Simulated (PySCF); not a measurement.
# C3H6BNO2: core binding energies at several levels of theory

How much do the core binding energies of C3H6BNO2 (`COB(C#N)OC`) depend on the level of theory, and what does each level cost?

The runs use PySCF 2.14.0, with density-fitted response routines of our own; the level of theory stands in each step. All values are computed, except where a source is named. Atoms are numbered from 0 throughout.

## Step 1: The molecule as given

13 atoms, charge 0, multiplicity 1; geometry from: PBE0-D3(BJ)/def2-SVP.

Bonds of the start (Å): C0–O1 1.40, O1–B2 1.34, B2–C3 1.57, C3–N4 1.16, B2–O5 1.34, O5–C6 1.40, C0–H7 1.10, C0–H8 1.10, C0–H9 1.10, C6–H10 1.10, C6–H11 1.10, C6–H12 1.10.

## Step 2: X-ray photoelectron lines: SCAN, X2C

The job: settings as JSON, then the geometry in Å.

```
{"job": {"kind": "xps"}, "charge": 0, "multiplicity": 1}
C     -2.439667    -0.317718     0.065869
O     -1.164473    -0.889399     0.203005
B     -0.001428    -0.220622     0.154883
C      0.014436     1.342290    -0.013547
N      0.026445     2.494733    -0.138090
O      1.148411    -0.905641     0.255752
C      2.436297    -0.347091     0.222428
H     -2.900102    -0.668160    -0.871003
H     -3.070596    -0.645583     0.904369
H     -2.407209     0.783819     0.053614
H      3.018551    -0.837833    -0.571953
H      2.939318    -0.530536     1.184045
H      2.419186     0.738430     0.032369
```

Method: delta-SCF UKS SCAN, pcX-2 on the ionised atom, pcseg-1 elsewhere, spin-free X2C.

Command:

```
$ OMP_NUM_THREADS=1 python probes_run.py task.json out
```

One launch serves the whole session: the jobs run in the order shown.

The program printed:

```text
ground state, core basis on atom 0 (C), 159 functions
  cycle   1  E = -347.91565930  |g| = 7.65e-01
  cycle   2  E = -347.60759620  |g| = 1.46e+00
  cycle   3  E = -348.01440255  |g| = 2.50e-01
  cycle   4  E = -348.02372014  |g| = 1.58e-01
  cycle   5  E = -348.02939881  |g| = 2.64e-02
  cycle   6  E = -348.02956252  |g| = 6.82e-03
  cycle   7  E = -348.02957024  |g| = 2.16e-03
  cycle   8  E = -348.02957423  |g| = 1.01e-03
  cycle   9  E = -348.02957113  |g| = 5.49e-04
  cycle  10  E = -348.02957207  |g| = 6.63e-05
  E(ground) = -348.04650147 Eh
hole in C 1s of atom 0
  cycle   1  E = -336.72067641  |g| = 1.50e+00
  cycle   2  E = -333.90168213  |g| = 2.46e+00
  cycle   3  E = -336.65590797  |g| = 1.17e+00
  cycle   4  E = -337.18226781  |g| = 4.59e-01
  cycle   5  E = -337.24265423  |g| = 2.33e-01
  cycle   6  E = -337.24387892  |g| = 2.23e-01
  cycle   7  E = -337.26623451  |g| = 4.23e-02
  cycle   8  E = -337.26692495  |g| = 1.79e-02
  cycle   9  E = -337.26704361  |g| = 6.15e-03
  cycle  10  E = -337.26706396  |g| = 1.94e-03
  cycle  11  E = -337.26706658  |g| = 1.07e-03
  cycle  12  E = -337.26706783  |g| = 4.04e-04
  E(ion) = -337.28274997 Eh   <S^2> = 0.7708   hole on atom = 1.000   binding energy = 292.897 eV
ground state, core basis on atom 1 (O), 159 functions
  cycle   1  E = -348.05801280  |g| = 1.01e-01
  cycle   2  E = -348.05671845  |g| = 9.53e-02
  cycle   3  E = -348.05765593  |g| = 6.40e-02
  cycle   4  E = -348.05831995  |g| = 2.01e-02
  cycle   5  E = -348.05840713  |g| = 4.41e-03
  cycle   6  E = -348.05841165  |g| = 9.90e-04
  cycle   7  E = -348.05841277  |g| = 2.79e-04
  E(ground) = -348.07315933 Eh
hole in O 1s of atom 1
  cycle   1  E = -327.42228494  |g| = 2.23e+00
  cycle   2  E = -326.86185783  |g| = 2.26e+00
  cycle   3  E = -328.05589882  |g| = 6.77e-01
  cycle   4  E = -327.95549451  |g| = 7.76e-01
  cycle   5  E = -328.23548011  |g| = 1.56e-01
  cycle   6  E = -328.24304062  |g| = 9.08e-02
  cycle   7  E = -328.24634519  |g| = 1.59e-02
  cycle   8  E = -328.24646534  |g| = 3.82e-03
  cycle   9  E = -328.24647232  |g| = 1.42e-03
  cycle  10  E = -328.24647328  |g| = 4.82e-04
  E(ion) = -328.26081082 Eh   <S^2> = 0.7613   hole on atom = 1.000   binding energy = 539.121 eV
ground state, core basis on atom 2 (B), 159 functions
  cycle   1  E = -348.02535605  |g| = 1.02e-01
  cycle   2  E = -348.02108963  |g| = 1.76e-01
  cycle   3  E = -348.02675732  |g| = 2.81e-02
  cycle   4  E = -348.02675635  |g| = 2.77e-02
  cycle   5  E = -348.02691988  |g| = 7.29e-03
  cycle   6  E = -348.02693005  |g| = 1.67e-03
  cycle   7  E = -348.02693005  |g| = 3.27e-04
  E(ground) = -348.04507280 Eh
hole in B 1s of atom 2
  cycle   1  E = -340.34622235  |g| = 1.18e+00
  cycle   2  E = -339.04262315  |g| = 1.96e+00
  cycle   3  E = -340.48276814  |g| = 7.37e-01
  cycle   4  E = -340.59840574  |g| = 5.43e-01
  cycle   5  E = -340.73408917  |g| = 1.24e-01
  cycle   6  E = -340.74017453  |g| = 4.79e-02
  cycle   7  E = -340.74113761  |g| = 1.80e-02
  cycle   8  E = -340.74129602  |g| = 6.36e-03
  cycle   9  E = -340.74132949  |g| = 4.20e-03
  cycle  10  E = -340.74133643  |g| = 4.50e-03
  cycle  11  E = -340.74134750  |g| = 1.62e-03
  cycle  12  E = -340.74135024  |g| = 4.84e-04
  E(ion) = -340.75921734 Eh   <S^2> = 0.7859   hole on atom = 1.000   binding energy = 198.258 eV
ground state, core basis on atom 3 (C), 159 functions
  cycle   1  E = -348.03135488  |g| = 5.79e-02
  cycle   2  E = -348.03105702  |g| = 4.02e-02
  cycle   3  E = -348.03036009  |g| = 6.79e-02
  cycle   4  E = -348.03141797  |g| = 4.02e-03
  cycle   5  E = -348.03142010  |g| = 1.33e-03
  cycle   6  E = -348.03141932  |g| = 3.16e-04
  E(ground) = -348.05101208 Eh
hole in C 1s of atom 3
  cycle   1  E = -336.75950227  |g| = 1.50e+00
  cycle   2  E = -332.44322610  |g| = 2.82e+00
  cycle   3  E = -336.41087358  |g| = 1.26e+00
  cycle   4  E = -337.03665389  |g| = 7.94e-01
  cycle   5  E = -337.25506205  |g| = 3.25e-01
  cycle   6  E = -337.29098923  |g| = 1.26e-01
  cycle   7  E = -337.29836247  |g| = 2.55e-02
  cycle   8  E = -337.29871767  |g| = 1.44e-02
  cycle   9  E = -337.29886659  |g| = 1.08e-02
  cycle  10  E = -337.29894205  |g| = 6.28e-03
  cycle  11  E = -337.29902233  |g| = 3.27e-03
  cycle  12  E = -337.29905976  |g| = 1.26e-03
  cycle  13  E = -337.29906303  |g| = 4.88e-04
  E(ion) = -337.31628082 Eh   <S^2> = 0.8262   hole on atom = 1.000   binding energy = 292.107 eV
ground state, core basis on atom 4 (N), 159 functions
  cycle   1  E = -348.04168831  |g| = 7.67e-02
  cycle   2  E = -348.04019577  |g| = 8.76e-02
  cycle   3  E = -348.04050885  |g| = 7.87e-02
  cycle   4  E = -348.04187262  |g| = 6.40e-03
  cycle   5  E = -348.04188186  |g| = 1.72e-03
  cycle   6  E = -348.04188233  |g| = 2.81e-04
  E(ground) = -348.05793207 Eh
hole in N 1s of atom 4
  cycle   1  E = -332.44048641  |g| = 1.84e+00
  cycle   2  E = -328.49981223  |g| = 2.89e+00
  cycle   3  E = -332.52411621  |g| = 1.11e+00
  cycle   4  E = -332.92124394  |g| = 7.46e-01
  cycle   5  E = -333.10051823  |g| = 3.10e-01
  cycle   6  E = -333.13472737  |g| = 1.02e-01
  cycle   7  E = -333.13982327  |g| = 2.82e-02
  cycle   8  E = -333.14027990  |g| = 1.22e-02
  cycle   9  E = -333.14044059  |g| = 7.13e-03
  cycle  10  E = -333.14048570  |g| = 7.91e-03
  cycle  11  E = -333.14051944  |g| = 4.66e-03
  cycle  12  E = -333.14053231  |g| = 1.43e-03
  cycle  13  E = -333.14053287  |g| = 3.20e-04
  E(ion) = -333.15619918 Eh   <S^2> = 0.8225   hole on atom = 1.000   binding energy = 405.497 eV
```

It took 36 s on 1 thread of Arm Neoverse V1, shared host; peak memory 0.59 GiB.

The holes in one table. −ε is the ground-state orbital energy:

| hole | stands for | environment | ΔSCF (eV) | −ε (eV) | ⟨S²⟩ |
| --- | --- | --- | --- | --- | --- |
| C1s on C0 | C0, C6 | methyl carbon bonded to O | 292.90 | 275.4 | 0.771 |
| O1s on O1 | O1, O5 | oxygen bonded to C, B | 539.12 | 517.5 | 0.761 |
| B1s on B2 | B2 | boron bonded to C, 2 O | 198.26 | 182.1 | 0.786 |
| C1s on C3 | C3 | nitrile carbon | 292.11 | 274.3 | 0.826 |
| N1s on N4 | N4 | nitrile nitrogen | 405.50 | 386.4 | 0.822 |

Each hole run stands for the others of its class of like atoms.

## Step 3: Core holes by ΔSCF: B3LYP, X2C

The job, as its differences from that of step 2:

```diff
@@ -1,2 +1,2 @@
-{"job": {"kind": "xps"}, "charge": 0, "multiplicity": 1}
+{"job": {"kind": "xps", "xc": "B3LYP"}, "charge": 0, "multiplicity": 1}
 C     -2.439667    -0.317718     0.065869
```

Level: delta-SCF UKS B3LYP, pcX-2 on the ionised atom, pcseg-1 elsewhere, spin-free X2C.

The program printed:

```text
ground state, core basis on atom 0 (C), 159 functions
  cycle   1  E = -348.08589220  |g| = 7.82e-01
  cycle   2  E = -347.81812905  |g| = 1.42e+00
  cycle   3  E = -348.19493181  |g| = 1.94e-01
  cycle   4  E = -348.20014885  |g| = 1.21e-01
  cycle   5  E = -348.20331436  |g| = 1.44e-02
  cycle   6  E = -348.20336331  |g| = 3.39e-03
  cycle   7  E = -348.20336651  |g| = 1.04e-03
  cycle   8  E = -348.20336643  |g| = 3.91e-04
  E(ground) = -348.20323306 Eh
hole in C 1s of atom 0
  cycle   1  E = -336.89675854  |g| = 1.50e+00
  cycle   2  E = -334.23750002  |g| = 2.43e+00
  cycle   3  E = -336.98938832  |g| = 1.01e+00
  cycle   4  E = -337.37479088  |g| = 3.96e-01
  cycle   5  E = -337.42990768  |g| = 1.33e-01
  cycle   6  E = -337.43100371  |g| = 1.19e-01
  cycle   7  E = -337.43699349  |g| = 2.87e-02
  cycle   8  E = -337.43732470  |g| = 7.96e-03
  cycle   9  E = -337.43734950  |g| = 2.98e-03
  cycle  10  E = -337.43735357  |g| = 8.37e-04
  cycle  11  E = -337.43735443  |g| = 4.27e-04
  E(ion) = -337.43716048 Eh   <S^2> = 0.7606   hole on atom = 1.000   binding energy = 292.960 eV
ground state, core basis on atom 1 (O), 159 functions
  cycle   1  E = -348.23043041  |g| = 6.83e-02
  cycle   2  E = -348.23013247  |g| = 5.07e-02
  cycle   3  E = -348.23032028  |g| = 3.80e-02
  cycle   4  E = -348.23055696  |g| = 7.81e-03
  cycle   5  E = -348.23056788  |g| = 1.19e-03
  cycle   6  E = -348.23057036  |g| = 4.00e-04
  E(ground) = -348.23033771 Eh
hole in O 1s of atom 1
  cycle   1  E = -327.60913763  |g| = 2.24e+00
  cycle   2  E = -327.22007833  |g| = 2.19e+00
  cycle   3  E = -328.34298526  |g| = 4.73e-01
  cycle   4  E = -328.29324545  |g| = 5.51e-01
  cycle   5  E = -328.42483273  |g| = 8.17e-02
  cycle   6  E = -328.42696922  |g| = 4.25e-02
  cycle   7  E = -328.42765519  |g| = 6.58e-03
  cycle   8  E = -328.42767441  |g| = 1.45e-03
  cycle   9  E = -328.42767591  |g| = 4.64e-04
  E(ion) = -328.42735905 Eh   <S^2> = 0.7566   hole on atom = 1.000   binding energy = 538.866 eV
ground state, core basis on atom 2 (B), 159 functions
  cycle   1  E = -348.20160844  |g| = 6.07e-02
  cycle   2  E = -348.20068158  |g| = 8.83e-02
  cycle   3  E = -348.20206654  |g| = 1.46e-02
  cycle   4  E = -348.20207194  |g| = 1.31e-02
  cycle   5  E = -348.20210670  |g| = 2.86e-03
  cycle   6  E = -348.20210808  |g| = 5.47e-04
  cycle   7  E = -348.20210927  |g| = 1.03e-04
  E(ground) = -348.20208215 Eh
hole in B 1s of atom 2
  cycle   1  E = -340.50293287  |g| = 1.18e+00
  cycle   2  E = -339.64459885  |g| = 1.72e+00
  cycle   3  E = -340.73730641  |g| = 6.10e-01
  cycle   4  E = -340.82175853  |g| = 4.27e-01
  cycle   5  E = -340.90006617  |g| = 8.76e-02
  cycle   6  E = -340.90290283  |g| = 3.30e-02
  cycle   7  E = -340.90334223  |g| = 9.66e-03
  cycle   8  E = -340.90338489  |g| = 1.60e-03
  cycle   9  E = -340.90338767  |g| = 9.21e-04
  cycle  10  E = -340.90338900  |g| = 4.86e-04
  E(ion) = -340.90325570 Eh   <S^2> = 0.7615   hole on atom = 1.000   binding energy = 198.611 eV
ground state, core basis on atom 3 (C), 159 functions
  cycle   1  E = -348.20610424  |g| = 4.89e-02
  cycle   2  E = -348.20549885  |g| = 6.00e-02
  cycle   3  E = -348.20602208  |g| = 3.40e-02
  cycle   4  E = -348.20625843  |g| = 8.10e-03
  cycle   5  E = -348.20627149  |g| = 1.53e-03
  cycle   6  E = -348.20627171  |g| = 1.45e-04
  E(ground) = -348.20627307 Eh
hole in C 1s of atom 3
  cycle   1  E = -336.93494364  |g| = 1.51e+00
  cycle   2  E = -334.47968323  |g| = 2.41e+00
  cycle   3  E = -337.08891045  |g| = 8.70e-01
  cycle   4  E = -337.30419181  |g| = 6.41e-01
  cycle   5  E = -337.44479992  |g| = 2.14e-01
  cycle   6  E = -337.46167725  |g| = 7.93e-02
  cycle   7  E = -337.46422458  |g| = 1.50e-02
  cycle   8  E = -337.46436366  |g| = 5.93e-03
  cycle   9  E = -337.46442303  |g| = 3.24e-03
  cycle  10  E = -337.46446019  |g| = 1.81e-03
  cycle  11  E = -337.46446915  |g| = 1.17e-03
  cycle  12  E = -337.46446995  |g| = 5.82e-04
  cycle  13  E = -337.46447025  |g| = 8.61e-05
  E(ion) = -337.46446693 Eh   <S^2> = 0.7837   hole on atom = 1.000   binding energy = 292.299 eV
ground state, core basis on atom 4 (N), 159 functions
  cycle   1  E = -348.21413136  |g| = 5.86e-02
  cycle   2  E = -348.21308515  |g| = 7.63e-02
  cycle   3  E = -348.21397070  |g| = 4.01e-02
  cycle   4  E = -348.21431293  |g| = 1.84e-03
  cycle   5  E = -348.21431221  |g| = 2.37e-04
  E(ground) = -348.21428129 Eh
hole in N 1s of atom 4
  cycle   1  E = -332.61925672  |g| = 1.85e+00
  cycle   2  E = -329.49883309  |g| = 2.80e+00
  cycle   3  E = -332.87202085  |g| = 9.57e-01
  cycle   4  E = -333.17164706  |g| = 6.03e-01
  cycle   5  E = -333.29040673  |g| = 2.12e-01
  cycle   6  E = -333.30606073  |g| = 5.76e-02
  cycle   7  E = -333.30757063  |g| = 1.80e-02
  cycle   8  E = -333.30771967  |g| = 5.02e-03
  cycle   9  E = -333.30774667  |g| = 2.65e-03
  cycle  10  E = -333.30775698  |g| = 1.91e-03
  cycle  11  E = -333.30776069  |g| = 1.45e-03
  cycle  12  E = -333.30776272  |g| = 5.28e-04
  cycle  13  E = -333.30776260  |g| = 5.55e-05
  E(ion) = -333.30781215 Eh   <S^2> = 0.7788   hole on atom = 1.000   binding energy = 405.626 eV
```

It took 42 s on 1 thread of Arm Neoverse V1, shared host; peak memory 0.63 GiB.

Binding energies by hole, beside the orbital energy of the ground state; the difference holds orbital relaxation and, for a density functional, its self-interaction error:

| hole | stands for | environment | ΔSCF (eV) | −ε (eV) | ⟨S²⟩ |
| --- | --- | --- | --- | --- | --- |
| C1s on C0 | C0, C6 | methyl carbon bonded to O | 292.96 | 278.8 | 0.761 |
| O1s on O1 | O1, O5 | oxygen bonded to C, B | 538.87 | 521.7 | 0.757 |
| B1s on B2 | B2 | boron bonded to C, 2 O | 198.61 | 185.8 | 0.761 |
| C1s on C3 | C3 | nitrile carbon | 292.30 | 277.8 | 0.784 |
| N1s on N4 | N4 | nitrile nitrogen | 405.63 | 390.2 | 0.779 |

Each hole run stands for the others of its class of like atoms.

## Step 4: Core holes by ΔSCF: PBE0, X2C

The job, as its differences from that of step 3:

```diff
@@ -1,2 +1,2 @@
-{"job": {"kind": "xps", "xc": "B3LYP"}, "charge": 0, "multiplicity": 1}
+{"job": {"kind": "xps", "xc": "PBE0"}, "charge": 0, "multiplicity": 1}
 C     -2.439667    -0.317718     0.065869
```

Level: delta-SCF UKS PBE0, pcX-2 on the ionised atom, pcseg-1 elsewhere, spin-free X2C.

The program printed:

```text
ground state, core basis on atom 0 (C), 159 functions
  cycle   1  E = -347.68711841  |g| = 7.05e-01
  cycle   2  E = -347.50991243  |g| = 1.19e+00
  cycle   3  E = -347.77753621  |g| = 1.67e-01
  cycle   4  E = -347.78154094  |g| = 1.00e-01
  cycle   5  E = -347.78369429  |g| = 9.65e-03
  cycle   6  E = -347.78371736  |g| = 2.23e-03
  cycle   7  E = -347.78371706  |g| = 7.03e-04
  cycle   8  E = -347.78371729  |g| = 3.12e-04
  E(ground) = -347.78371337 Eh
hole in C 1s of atom 0
  cycle   1  E = -336.49994389  |g| = 1.50e+00
  cycle   2  E = -335.35789441  |g| = 1.93e+00
  cycle   3  E = -336.87399934  |g| = 6.11e-01
  cycle   4  E = -336.99698256  |g| = 3.37e-01
  cycle   5  E = -337.03541962  |g| = 9.34e-02
  cycle   6  E = -337.03676220  |g| = 7.59e-02
  cycle   7  E = -337.03927118  |g| = 1.46e-02
  cycle   8  E = -337.03937441  |g| = 5.12e-03
  cycle   9  E = -337.03939318  |g| = 2.95e-03
  cycle  10  E = -337.03939823  |g| = 1.17e-03
  cycle  11  E = -337.03939986  |g| = 4.59e-04
  E(ion) = -337.03933405 Eh   <S^2> = 0.7641   hole on atom = 1.000   binding energy = 292.369 eV
ground state, core basis on atom 1 (O), 159 functions
  cycle   1  E = -347.81177132  |g| = 9.11e-02
  cycle   2  E = -347.81156892  |g| = 4.44e-02
  cycle   3  E = -347.81152478  |g| = 4.71e-02
  cycle   4  E = -347.81189635  |g| = 6.58e-03
  cycle   5  E = -347.81190624  |g| = 1.19e-03
  cycle   6  E = -347.81190593  |g| = 3.23e-04
  E(ground) = -347.81180826 Eh
hole in O 1s of atom 1
  cycle   1  E = -327.20406574  |g| = 2.24e+00
  cycle   2  E = -326.94297118  |g| = 2.07e+00
  cycle   3  E = -327.95832502  |g| = 4.24e-01
  cycle   4  E = -327.93079342  |g| = 4.64e-01
  cycle   5  E = -328.02335907  |g| = 6.71e-02
  cycle   6  E = -328.02482532  |g| = 3.34e-02
  cycle   7  E = -328.02525266  |g| = 4.98e-03
  cycle   8  E = -328.02526472  |g| = 1.31e-03
  cycle   9  E = -328.02526578  |g| = 4.43e-04
  E(ion) = -328.02507789 Eh   <S^2> = 0.7578   hole on atom = 1.000   binding energy = 538.424 eV
ground state, core basis on atom 2 (B), 159 functions
  cycle   1  E = -347.78179045  |g| = 7.36e-02
  cycle   2  E = -347.78081361  |g| = 9.40e-02
  cycle   3  E = -347.78236798  |g| = 1.75e-02
  cycle   4  E = -347.78238761  |g| = 1.38e-02
  cycle   5  E = -347.78242531  |g| = 2.39e-03
  cycle   6  E = -347.78242775  |g| = 4.42e-04
  E(ground) = -347.78246710 Eh
hole in B 1s of atom 2
  cycle   1  E = -340.10927517  |g| = 1.19e+00
  cycle   2  E = -339.42856217  |g| = 1.59e+00
  cycle   3  E = -340.36117777  |g| = 5.75e-01
  cycle   4  E = -340.44686618  |g| = 3.72e-01
  cycle   5  E = -340.50606432  |g| = 7.44e-02
  cycle   6  E = -340.50811307  |g| = 2.77e-02
  cycle   7  E = -340.50843515  |g| = 7.79e-03
  cycle   8  E = -340.50846685  |g| = 1.80e-03
  cycle   9  E = -340.50847224  |g| = 1.05e-03
  cycle  10  E = -340.50847516  |g| = 5.96e-04
  cycle  11  E = -340.50847553  |g| = 5.27e-04
  cycle  12  E = -340.50847590  |g| = 1.44e-04
  E(ion) = -340.50840183 Eh   <S^2> = 0.7686   hole on atom = 1.000   binding energy = 197.937 eV
ground state, core basis on atom 3 (C), 159 functions
  cycle   1  E = -347.78655869  |g| = 6.25e-02
  cycle   2  E = -347.78618751  |g| = 4.90e-02
  cycle   3  E = -347.78620718  |g| = 4.79e-02
  cycle   4  E = -347.78668681  |g| = 7.75e-03
  cycle   5  E = -347.78670012  |g| = 1.12e-03
  cycle   6  E = -347.78669999  |g| = 1.12e-04
  E(ground) = -347.78681676 Eh
hole in C 1s of atom 3
  cycle   1  E = -336.53500306  |g| = 1.51e+00
  cycle   2  E = -334.46630291  |g| = 2.22e+00
  cycle   3  E = -336.75495499  |g| = 7.93e-01
  cycle   4  E = -336.95288037  |g| = 5.33e-01
  cycle   5  E = -337.04871229  |g| = 1.88e-01
  cycle   6  E = -337.06276075  |g| = 6.99e-02
  cycle   7  E = -337.06478130  |g| = 1.36e-02
  cycle   8  E = -337.06493636  |g| = 6.71e-03
  cycle   9  E = -337.06503784  |g| = 4.12e-03
  cycle  10  E = -337.06511477  |g| = 1.95e-03
  cycle  11  E = -337.06512803  |g| = 7.06e-04
  cycle  12  E = -337.06512844  |g| = 5.91e-04
  cycle  13  E = -337.06512803  |g| = 9.20e-05
  E(ion) = -337.06521880 Eh   <S^2> = 0.8021   hole on atom = 1.000   binding energy = 291.750 eV
ground state, core basis on atom 4 (N), 159 functions
  cycle   1  E = -347.79471070  |g| = 7.64e-02
  cycle   2  E = -347.79381993  |g| = 7.11e-02
  cycle   3  E = -347.79415521  |g| = 5.90e-02
  cycle   4  E = -347.79489588  |g| = 7.71e-04
  cycle   5  E = -347.79489468  |g| = 1.50e-04
  E(ground) = -347.79498289 Eh
hole in N 1s of atom 4
  cycle   1  E = -332.21614613  |g| = 1.85e+00
  cycle   2  E = -329.59976107  |g| = 2.62e+00
  cycle   3  E = -332.53174117  |g| = 8.87e-01
  cycle   4  E = -332.81206763  |g| = 4.99e-01
  cycle   5  E = -332.89308911  |g| = 1.87e-01
  cycle   6  E = -332.90529303  |g| = 4.70e-02
  cycle   7  E = -332.90633167  |g| = 1.59e-02
  cycle   8  E = -332.90647513  |g| = 5.16e-03
  cycle   9  E = -332.90651914  |g| = 3.12e-03
  cycle  10  E = -332.90654062  |g| = 2.05e-03
  cycle  11  E = -332.90654556  |g| = 1.29e-03
  cycle  12  E = -332.90654646  |g| = 5.47e-04
  cycle  13  E = -332.90654632  |g| = 6.04e-05
  E(ion) = -332.90670339 Eh   <S^2> = 0.7898   hole on atom = 1.000   binding energy = 405.131 eV
```

Wall time 44 s (1 thread of Arm Neoverse V1, shared host); peak memory 0.6 GiB.

Binding energies by hole, beside the orbital energy of the ground state; the difference holds orbital relaxation and, for a density functional, its self-interaction error:

| hole | stands for | environment | ΔSCF (eV) | −ε (eV) | ⟨S²⟩ |
| --- | --- | --- | --- | --- | --- |
| C1s on C0 | C0, C6 | methyl carbon bonded to O | 292.37 | 280.1 | 0.764 |
| O1s on O1 | O1, O5 | oxygen bonded to C, B | 538.42 | 524.0 | 0.758 |
| B1s on B2 | B2 | boron bonded to C, 2 O | 197.94 | 186.7 | 0.769 |
| C1s on C3 | C3 | nitrile carbon | 291.75 | 279.2 | 0.802 |
| N1s on N4 | N4 | nitrile nitrogen | 405.13 | 392.0 | 0.790 |

Each hole run stands for the others of its class of like atoms.

(Continued in part 2 of 3.)
